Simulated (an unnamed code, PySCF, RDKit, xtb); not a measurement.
# Which structure has the formula C2H6F2Si?, part 2 of 2

Task: start from the formula C2H6F2Si, draw up candidate structures, narrow them down in stages, and characterise the one that lies lowest at 298.15 K.

xtb, the unnamed code and PySCF; isolated molecules. The steps go on from the part before.

## 11. c733a at CCSD(T)/def2-SVP

The input, input.yaml:

```yaml
crystal:
  periodic: [false, false, false]
  atoms:
    - {symbol: C, position_ang: [-1.309755, -2.191531, -0.373130]}
    - {symbol: C, position_ang: [-0.681434, -1.069488, 0.476627]}
    - {symbol: F, position_ang: [-1.721781, 1.060785, -1.099337]}
    - {symbol: F, position_ang: [-3.127273, 0.313881, 0.933711]}
    - {symbol: Si, position_ang: [-1.617906, 0.540567, 0.420904]}
    - {symbol: H, position_ang: [-0.723338, -3.114576, -0.307009]}
    - {symbol: H, position_ang: [-2.327981, -2.416587, -0.038060]}
    - {symbol: H, position_ang: [-1.363683, -1.903522, -1.428515]}
    - {symbol: H, position_ang: [0.349485, -0.873930, 0.148728]}
    - {symbol: H, position_ang: [-0.607076, -1.382657, 1.527791]}
    - {symbol: H, position_ang: [-1.012296, 1.619604, 1.235993]}
basis:
  gaussian:
    orbitals: def2-SVP
correlation:
  method: ccsd_t
  frozen_orbitals: {H: 0, Si: 5, F: 1, C: 1}
```

Command:

```bash
$ dft run input.yaml --threads 1 --pin off --max-ram 2610MiB --events-out events.jsonl --progress --plain --runs-dir runs
```

Output, cut to the lines that bear on the results:

```text
Warning: RAYON_NUM_THREADS=1 ignored (pool sized by the plan → 1); use --threads N
Functional definition: HF
  name "HF"
[...]
1025 factors; integrals over basis functions are off by at most 1.2e-3 eV
[...]
mean field -15425.25270141 eV, -566.8675811649 hartree, gradient 2.1e-6 eV, S^2 0.000000; 0 other end points of the search recorded, 0 dependent functions left out
9 core orbitals not correlated: weight in the atoms' cores, before any rotation towards them, 1.000 or more for the frozen orbitals, at most 0.000 for the correlated occupied ones
reference -15425.25270141 eV, -566.8675811649 hartree; 16, 16 occupied and 79, 79 virtual orbitals, 1025 factors
second order -20.52445694 eV of doubles, -0.00000000 eV of singles
cycle   1  -21.12896534 eV  change   -6.0e-1 eV  update   9.6e-2
[...]
cycle   8  -21.70140109 eV  change    3.4e-5 eV  update   2.2e-5
perturbative correction -0.44923905 eV, -0.0165092305 hartree
Total energy: -15447.40334155 eV, -567.6816021758 hartree
```

Run time: 21 s. Hardware: 1 thread of Arm Neoverse V1, shared host; peak memory 0.47 GiB.

## 12. Free energies and the winner

Energies in kcal/mol from c224a; G adds the thermal terms to the CCSD(T)/def2-SVP + MP2/def2-TZVPP - MP2/def2-SVP energy. The columns left of the relaxed level are at the tight-binding geometries.

```tsv
label	SMILES	spin	GFN2-xTB	HF/STO-3G	r2SCAN-D4/def2-SVP	B3LYP/6-31G*	HF/def2-SVP	MP2/def2-SVP	CCSD(T)/def2-SVP + MP2/def2-TZVPP - MP2/def2-SVP	G	share at equilibrium	T1
c224a	C[Si](C)(F)F	singlet	0.0	0.0	0.0	0.0	0.0	0.0	0.0	0.0	100.0 %	0.010
c733a	CC[SiH](F)F	singlet	-5.9	15.3	16.0	15.5	13.9	13.5	15.3	15.1	< 0.1 %	0.010
c978a	FCC[SiH2]F	singlet	32.3	39.5	67.3	69.0	64.5	67.6	71.4	69.6	< 0.1 %	0.010
```

Lowest found: c224a, `C[Si](C)(F)F`, a singlet of point group C2v. Bond lengths: C1–Si5 1.863 Å, C2–Si5 1.863 Å, F3–Si5 1.615 Å, F4–Si5 1.615 Å, C1–H6 1.095 Å, C1–H7 1.096 Å, C1–H8 1.096 Å, C2–H9 1.096 Å, C2–H10 1.095 Å, C2–H11 1.096 Å. Some angles: C1–Si5–C2 114.9°, C1–Si5–F3 108.9°, C1–Si5–F4 108.9°, C2–Si5–F3 108.9°, C2–Si5–F4 108.9°, F3–Si5–F4 105.8°, Si5–C1–H6 111.0°, Si5–C1–H7 111.0°, Si5–C1–H8 111.0°, Si5–C2–H9 111.0°.

```xyz
11

C    -0.6945    0.7884   -0.3931
C     0.7783   -1.5328    1.1253
F     0.0134    0.9062    2.3480
F    -1.8755   -0.7195    1.6951
Si   -0.4517   -0.1360    1.2060
H    -1.4285    1.5929   -0.2742
H    -1.0536    0.1193   -1.1835
H     0.2452    1.2381   -0.7339
H     1.7706   -1.1668    0.8375
H     0.8721   -2.0303    2.0968
H     0.4710   -2.2855    0.3901
```

## 13. Density, orbitals and dipole (PBE0/def2-TZVPD)

The input, input.yaml:

```yaml
crystal:
  periodic: [false, false, false]
  atoms:
    - {symbol: C, position_ang: [-0.694508, 0.788411, -0.393062]}
    - {symbol: C, position_ang: [0.778332, -1.532794, 1.125295]}
    - {symbol: F, position_ang: [0.013411, 0.906172, 2.348032]}
    - {symbol: F, position_ang: [-1.875463, -0.719526, 1.695072]}
    - {symbol: Si, position_ang: [-0.451735, -0.136007, 1.206037]}
    - {symbol: H, position_ang: [-1.428548, 1.592852, -0.274200]}
    - {symbol: H, position_ang: [-1.053599, 0.119319, -1.183521]}
    - {symbol: H, position_ang: [0.245219, 1.238053, -0.733930]}
    - {symbol: H, position_ang: [1.770641, -1.166806, 0.837487]}
    - {symbol: H, position_ang: [0.872113, -2.030259, 2.096790]}
    - {symbol: H, position_ang: [0.470992, -2.285470, 0.390124]}
basis:
  gaussian:
    orbitals: def2-TZVPD
hamiltonian:
  xc: {name: PBE0}
output: {forces: true, orbitals: {seedname: orbitals}}
```

Command:

```bash
$ dft run input.yaml --threads 1 --pin off --max-ram 2610MiB --events-out events.jsonl --progress --plain --runs-dir runs
```

Output, cut to the lines that bear on the results:

```text
Warning: RAYON_NUM_THREADS=1 ignored (pool sized by the plan → 1); use --threads N
Functional definition: PBE0
  name "PBE0"
[...]
1344 factors; their error is unknown
[...]
mean field -15480.35625530 eV, -568.8925994200 hartree, gradient 4.5e-5 eV, S^2 0.000000; 0 other end points of the search recorded, 0 dependent functions left out
[...]
reference -15480.35630128 eV, -568.8926011098 hartree; 25, 25 occupied and 226, 226 virtual orbitals, 1344 factors
Total energy: -15480.35630128 eV, -568.8926011098 hartree
Atom 0 at    -0.694508     0.788411    -0.393062 Å, force    -0.014246    -0.044412     0.151667 eV/Å
Atom 1 at     0.778332    -1.532794     1.125295 Å, force    -0.107472     0.102655     0.055497 eV/Å
Atom 2 at     0.013411     0.906172     2.348032 Å, force    -0.191465    -0.404989    -0.433399 eV/Å
Atom 3 at    -1.875463    -0.719526     1.695072 Å, force     0.550236     0.233369    -0.176990 eV/Å
Atom 4 at    -0.451735    -0.136007     1.206037 Å, force    -0.107094     0.051240     0.182161 eV/Å
Atom 5 at    -1.428548     1.592852    -0.274200 Å, force     0.062886    -0.081824     0.021919 eV/Å
Atom 6 at    -1.053599     0.119319    -1.183521 Å, force     0.037236     0.034834     0.109921 eV/Å
Atom 7 at     0.245219     1.238053    -0.733930 Å, force    -0.075846    -0.062639     0.070715 eV/Å
Atom 8 at     1.770641    -1.166806     0.837487 Å, force    -0.117940     0.003760     0.027530 eV/Å
Atom 9 at     0.872113    -2.030259     2.096790 Å, force    -0.031564     0.066733    -0.075378 eV/Å
Atom 10 at     0.470992    -2.285470     0.390124 Å, force    -0.004732     0.101275     0.066358 eV/Å
Dipole moment:     0.253118    -0.121111    -0.430679 e Å
```

It took 19 s on 1 thread of Arm Neoverse V1, shared host; peak memory 0.68 GiB.

## 14. Frequencies after a tight-binding relaxation (GFN2-xTB)

The input, start.xyz:

```xyz
11
c224a
C     -0.694508     0.788411    -0.393062
C      0.778332    -1.532794     1.125295
F      0.013411     0.906172     2.348032
F     -1.875463    -0.719526     1.695072
Si    -0.451735    -0.136007     1.206037
H     -1.428548     1.592852    -0.274200
H     -1.053599     0.119319    -1.183521
H      0.245219     1.238053    -0.733930
H      1.770641    -1.166806     0.837487
H      0.872113    -2.030259     2.096790
H      0.470992    -2.285470     0.390124
```

Command:

```bash
$ xtb start.xyz --gfn 2 --ohess tight
```

Output, cut to the lines that bear on the results:

```text
* xtb version 6.7.1
[...]
          :  # basis functions                  32          :
[...]
          :  # electrons                        32          :
[...]
          :  Hamiltonian                  GFN2-xTB          :
[...]
          :  net charge                          0          :
          :  unpaired electrons                  0          :
[...]
   *** convergence criteria satisfied after 12 iterations ***
[...]
   *** GEOMETRY OPTIMIZATION CONVERGED AFTER 8 ITERATIONS ***
[...]
   *** convergence criteria satisfied after 3 iterations ***
[...]
         ::                     SUMMARY                     ::
         :::::::::::::::::::::::::::::::::::::::::::::::::::::
         :: total energy             -18.650244907339 Eh    ::
         :: gradient norm              0.000162148650 Eh/a0 ::
         :: HOMO-LUMO gap              7.209006432205 eV    ::
         ::.................................................::
         :: SCC energy               -18.804512489568 Eh    ::
         :: -> isotropic ES            0.043478677326 Eh    ::
         :: -> anisotropic ES          0.001767418198 Eh    ::
         :: -> anisotropic XC          0.003151992015 Eh    ::
         :: -> dispersion             -0.005492615420 Eh    ::
         :: repulsion energy           0.154267582228 Eh    ::
         :: add. restraining           0.000000000000 Eh    ::
         :: total charge               0.000000000000 e     ::
         :::::::::::::::::::::::::::::::::::::::::::::::::::::
[...]
        16        2.0000           -0.4207148             -11.4482 (HOMO)
        17                         -0.1557883              -4.2392 (LUMO)
[...]
molecular dipole:
                 x           y           z       tot (Debye)
 q only:        0.444      -0.213      -0.756
   full:        0.574      -0.275      -0.977       2.965
molecular quadrupole (traceless):
[...]
          | TOTAL ENERGY              -18.650244907346 Eh   |
          | TOTAL ENTHALPY            -18.562686388751 Eh   |
          | TOTAL FREE ENERGY         -18.602990837761 Eh   |
          | GRADIENT NORM               0.000162045727 Eh/α |
[...]
```

## 15. Electronic excitations (TD-CAM-B3LYP/def2-SVPD)

An in-house driver calls PySCF's response routines at TD-CAM-B3LYP/def2-SVPD; it has no typed input.

Output:

```text
coarse grid: 9688 points
cycle   1  E = -568.6220296017  dE =  2.392e-01  |g| = 7.084e-01  |ddm| = 4.168e+00
cycle   2  E = -568.5948499805  dE =  2.718e-02  |g| = 8.778e-01  |ddm| = 1.552e+00
cycle   3  E = -568.7141822507  dE = -1.193e-01  |g| = 6.595e-02  |ddm| = 6.562e-01
cycle   4  E = -568.7150427710  dE = -8.605e-04  |g| = 2.109e-02  |ddm| = 1.076e-01
cycle   5  E = -568.7151556067  dE = -1.128e-04  |g| = 3.293e-03  |ddm| = 2.766e-02
cycle   6  E = -568.7151581993  dE = -2.593e-06  |g| = 5.018e-04  |ddm| = 8.059e-03
final grid: 89784 points
cycle   7  E = -568.7886114715  dE = -1.735e-05  |g| = 2.867e-03  |ddm| = 3.418e-02
cycle   8  E = -568.7886116929  dE = -2.215e-07  |g| = 2.842e-03  |ddm| = 7.056e-03
cycle   9  E = -568.7886134681  dE = -1.775e-06  |g| = 3.531e-04  |ddm| = 2.719e-03
cycle  10  E = -568.7886134863  dE = -1.812e-08  |g| = 1.092e-04  |ddm| = 3.242e-04
cycle  11  E = -568.7886134885  dE = -2.226e-09  |g| = 1.047e-05  |ddm| = 1.466e-04
cycle  12  E = -568.7886134885  dE = -3.399e-11  |g| = 2.691e-06  |ddm| = 2.493e-05
converged SCF energy = -568.7886134885

Static polarisability (au): isotropic 48.516, principal 44.497 47.024 54.027

Singlet excitations
state   eV       nm        f      main configurations
  1   8.4464    146.8   0.10480   H->L 0.97
  2   9.2726    133.7   0.00000   H->L+3 0.90
  3   9.4697    130.9   0.04893   H->L+2 0.80
  4   9.5649    129.6   0.05156   H->L+1 0.82, H-1->L 0.15
  5  10.2675    120.8   0.00000   H->L+4 0.95
  6  10.4054    119.2   0.10995   H-1->L 0.81, H->L+1 0.14
  7  10.4307    118.9   0.09018   H->L+5 0.85
  8  10.6432    116.5   0.01662   H-2->L 0.84

Triplet excitations (Tamm-Dancoff, eV): 8.1985 8.8512 9.0604
```

The roots found:

```tsv
excited state	energy (eV)	strength
1	8.446	0.1048
2	9.273	0.0000
3	9.470	0.0489
4	9.565	0.0516
5	10.268	0.0000
6	10.405	0.1100
7	10.431	0.0902
8	10.643	0.0166
```

## 16. NMR shieldings (GIAO PBE0/pcSseg-1)

An in-house driver calls PySCF's response routines at GIAO PBE0/pcSseg-1; it has no typed input.

Output:

```text
coarse grid: 9688 points
cycle   1  E = -568.5710528079  dE =  2.305e-01  |g| = 7.762e-01  |ddm| = 2.837e+00
cycle   2  E = -568.5021363968  dE =  6.892e-02  |g| = 1.066e+00  |ddm| = 1.171e+00
cycle   3  E = -568.6748014918  dE = -1.727e-01  |g| = 8.789e-02  |ddm| = 6.784e-01
cycle   4  E = -568.6763871203  dE = -1.586e-03  |g| = 2.016e-02  |ddm| = 7.042e-02
cycle   5  E = -568.6764772116  dE = -9.009e-05  |g| = 1.816e-03  |ddm| = 1.537e-02
cycle   6  E = -568.6764777810  dE = -5.694e-07  |g| = 1.992e-04  |ddm| = 1.385e-03
final grid: 89784 points
cycle   7  E = -568.7150551422  dE = -2.503e-05  |g| = 6.063e-03  |ddm| = 1.363e-02
cycle   8  E = -568.7150533185  dE =  1.824e-06  |g| = 6.613e-03  |ddm| = 8.751e-03
cycle   9  E = -568.7150642230  dE = -1.090e-05  |g| = 4.186e-04  |ddm| = 4.612e-03
cycle  10  E = -568.7150642420  dE = -1.901e-08  |g| = 1.917e-04  |ddm| = 3.508e-04
cycle  11  E = -568.7150642470  dE = -4.992e-09  |g| = 2.288e-05  |ddm| = 1.068e-04
cycle  12  E = -568.7150642470  dE = -6.389e-11  |g| = 3.663e-06  |ddm| = 2.233e-05
converged SCF energy = -568.7150642470

GIAO shielding tensors (ppm)
atom      isotropic    diamagn.    paramagn.     s11        s22        s33       span
  0 C      187.027     258.305     -71.278    180.037    184.437    196.607     16.571
  1 C      187.027     257.167     -70.140    180.036    184.438    196.608     16.572
  2 F      320.527     469.699    -149.172    251.723    345.006    364.851    113.129
  3 F      320.524     469.133    -148.609    251.708    345.008    364.854    113.146
  4 Si     336.036     877.328    -541.292    299.814    309.024    399.270     99.456
  5 H       30.978      30.121       0.857     26.606     27.979     38.350     11.744
  6 H       31.272      32.403      -1.131     27.223     28.749     37.844     10.621
  7 H       31.272      32.747      -1.474     27.223     28.748     37.845     10.621
  8 H       31.272      31.933      -0.661     27.223     28.750     37.844     10.621
  9 H       30.978      28.039       2.939     26.605     27.979     38.350     11.744
 10 H       31.272      31.583      -0.311     27.224     28.747     37.845     10.622
```

Isotropic shieldings, averaged over atoms that the bond graph makes equivalent (absolute, not shifts):

```tsv
atoms	shielding (ppm)
C1, C2	187.0
F3, F4	320.5
Si5	336.0
H6, H7, H8, H9, H10, H11	31.17
```

## 17. The cation at the same geometry (PBE0/def2-TZVPD)

Changes to input.yaml since step 13:

```diff
@@ -17,4 +17,7 @@
     orbitals: def2-TZVPD
+total_charge: 1
+magnetization:
+  spin_polarized: true
+  initial_magnetization: 1
 hamiltonian:
   xc: {name: PBE0}
-output: {forces: true, orbitals: {seedname: orbitals}}
```

Command:

```bash
$ dft run input.yaml --threads 1 --pin off --max-ram 2610MiB --events-out events.jsonl --progress --plain --runs-dir runs
```

Output:

```text
Warning: RAYON_NUM_THREADS=1 ignored (pool sized by the plan → 1); use --threads N
[... 2 set-up lines as earlier in the session ...]
  parameter a = 0.25
  parameter kappa = 0.804
  parameter beta = 0.06672455060314922
  exchange = (1 - a)*pbe_x(kappa = kappa, mu = beta*pi^2/3) + a*exact_x
  correlation = pbe_c(beta = beta)
1344 factors; their error is unknown
mean field evaluation 1: about -15456.1151 eV, gradient 6.3e1 eV
mean field evaluation 2: about -15445.4730 eV, gradient 8.9e1 eV
mean field evaluation 4: about -15469.1791 eV, gradient 2.0e0 eV
mean field evaluation 8: about -15469.2012 eV, gradient 5.7e-2 eV
mean field evaluation 16: about -15469.2012 eV, gradient 9.2e-5 eV
mean field -15469.20124867 eV, -568.4826604875 hartree, gradient 2.8e-5 eV, S^2 0.757340; 0 other end points of the search recorded, 0 dependent functions left out
reference -15469.20129047 eV, -568.4826620234 hartree; 25, 24 occupied and 226, 227 virtual orbitals, 1344 factors
Total energy: -15469.20129047 eV, -568.4826620234 hartree
```

Run time: 24 s. Hardware: 1 thread of Arm Neoverse V1, shared host; peak memory 0.78 GiB.

Difference from the parent: 11.16 eV.

## 18. The anion at the same geometry (PBE0/def2-TZVPD)

Changes to input.yaml since step 17:

```diff
@@ -17,3 +17,3 @@
     orbitals: def2-TZVPD
-total_charge: 1
+total_charge: -1
 magnetization:
@@ -23 +23,3 @@
   xc: {name: PBE0}
+scf:
+  lower_state_search: "off"
```

Command:

```bash
$ dft run input.yaml --threads 1 --pin off --max-ram 2610MiB --events-out events.jsonl --progress --plain --runs-dir runs
```

Output, cut to the lines that bear on the results:

```text
Warning: RAYON_NUM_THREADS=1 ignored (pool sized by the plan → 1); use --threads N
[... 2 set-up lines as earlier in the session ...]
[...]
1344 factors; their error is unknown
[...]
mean field -15479.30383909 eV, -568.8539238374 hartree, gradient 5.7e-6 eV, S^2 0.750215; 0 other end points of the search recorded, 0 dependent functions left out
reference -15479.30387481 eV, -568.8539251501 hartree; 26, 25 occupied and 225, 226 virtual orbitals, 1344 factors
Total energy: -15479.30387481 eV, -568.8539251501 hartree
Checks for a lower state left out: stability, starts, cluster_reference, orbital_swaps, neighbouring_geometries, increment
```

Wall time 20 s (1 thread of Arm Neoverse V1, shared host); peak memory 0.72 GiB.

Parent less the species with the added electron: -1.05 eV. The extra electron isn't bound at this geometry, so the number measures the basis, not the molecule.

## 19. The triplet at the same geometry (PBE0/def2-TZVPD)

Changes to input.yaml since step 18:

```diff
@@ -15,11 +15,4 @@
 basis:
-  gaussian:
-    orbitals: def2-TZVPD
-total_charge: -1
-magnetization:
-  spin_polarized: true
-  initial_magnetization: 1
-hamiltonian:
-  xc: {name: PBE0}
-scf:
-  lower_state_search: "off"
+  gaussian: {orbitals: def2-TZVPD}
+magnetization: {spin_polarized: true, initial_magnetization: 2}
+hamiltonian: {xc: {name: PBE0}}
```

Command:

```bash
$ dft run input.yaml --threads 1 --pin off --max-ram 2610MiB --events-out events.jsonl --progress --plain --runs-dir runs
```

Output, cut to the lines that bear on the results:

```text
Warning: RAYON_NUM_THREADS=1 ignored (pool sized by the plan → 1); use --threads N
[... 7 set-up lines as earlier in the session ...]
1344 factors; their error is unknown
mean field evaluation 1: about -15463.8603 eV, gradient 4.5e1 eV
mean field evaluation 2: about -15462.7475 eV, gradient 4.8e1 eV
mean field evaluation 4: about -15472.4282 eV, gradient 3.6e0 eV
mean field evaluation 8: about -15472.4916 eV, gradient 9.3e-2 eV
mean field evaluation 16: about -15472.4950 eV, gradient 1.1e-3 eV
mean field evaluation 32: about -15472.4841 eV, gradient 1.0e0 eV
mean field -15472.49497482 eV, -568.6037026910 hartree, gradient 1.5e-5 eV, S^2 2.006667; 7 other end points of the search recorded, 0 dependent functions left out
reference -15472.49501611 eV, -568.6037042081 hartree; 26, 24 occupied and 225, 227 virtual orbitals, 1344 factors
Total energy: -15472.49501611 eV, -568.6037042081 hartree
```

Wall time 60 s (1 thread of Arm Neoverse V1, shared host); peak memory 0.8 GiB.

It lies 7.86 eV above the singlet.

## 20. Summary of results

What follows sums up all 2 parts.

| quantity | value |
| --- | --- |
| lowest structure found | C[Si](C)(F)F, singlet, C2v |
| next finalist | CC[SiH](F)F, singlet, 15.1 kcal/mol higher in G |
| share at equilibrium, among the finalists | 100.0 % |
| funnel | 26 starts, 26 minima at GFN2-xTB, 9 screening runs, 3 relaxed, 3 ranked |
| harmonic wavenumbers, lowest and highest (B3LYP/6-31G*) | 136 and 3132 cm⁻¹ |
| rotational constants, same geometry | 0.1229, 0.1137, 0.1102 cm⁻¹ |
| dipole moment (PBE0/def2-TZVPD) | 2.47 D |
| HOMO energy (PBE0/def2-TZVPD) | -9.02 eV |
| LUMO energy (PBE0/def2-TZVPD) | 0.05 eV |
| HOMO–LUMO gap (PBE0/def2-TZVPD) | 9.07 eV |
| lowest excitation (TD-CAM-B3LYP/def2-SVPD) | 8.45 eV (f = 0.105) |
| strongest of the states computed, same level | 10.41 eV (f = 0.110) |
| lowest triplet excitation, same level, Tamm-Dancoff | 8.20 eV |
| vertical ionisation energy | 11.16 eV |
| vertical electron affinity | -1.05 eV (unbound: the value depends on the basis) |
| vertical triplet less singlet | +7.86 eV |

What this shows: The search ends on `C[Si](C)(F)F`. The margin of 15.1 kcal/mol over the next finalist is beyond the usual error of the last level; it says nothing of structures that weren't ranked. HF/STO-3G, r2SCAN-D4/def2-SVP, B3LYP/6-31G*, HF/def2-SVP and MP2/def2-SVP already put its bonding pattern lowest among the structures in one piece; GFN2-xTB favours the singlet CC[SiH](F)F. 2 minima inside the window were never screened. Lowest found is not proven lowest: the search is finite, and each finalist counts with one conformer. Patterns outside the rules of the enumeration were met only by chance. The lowest isomer need not be the one that is made and kept in a bottle, which depends on barriers.
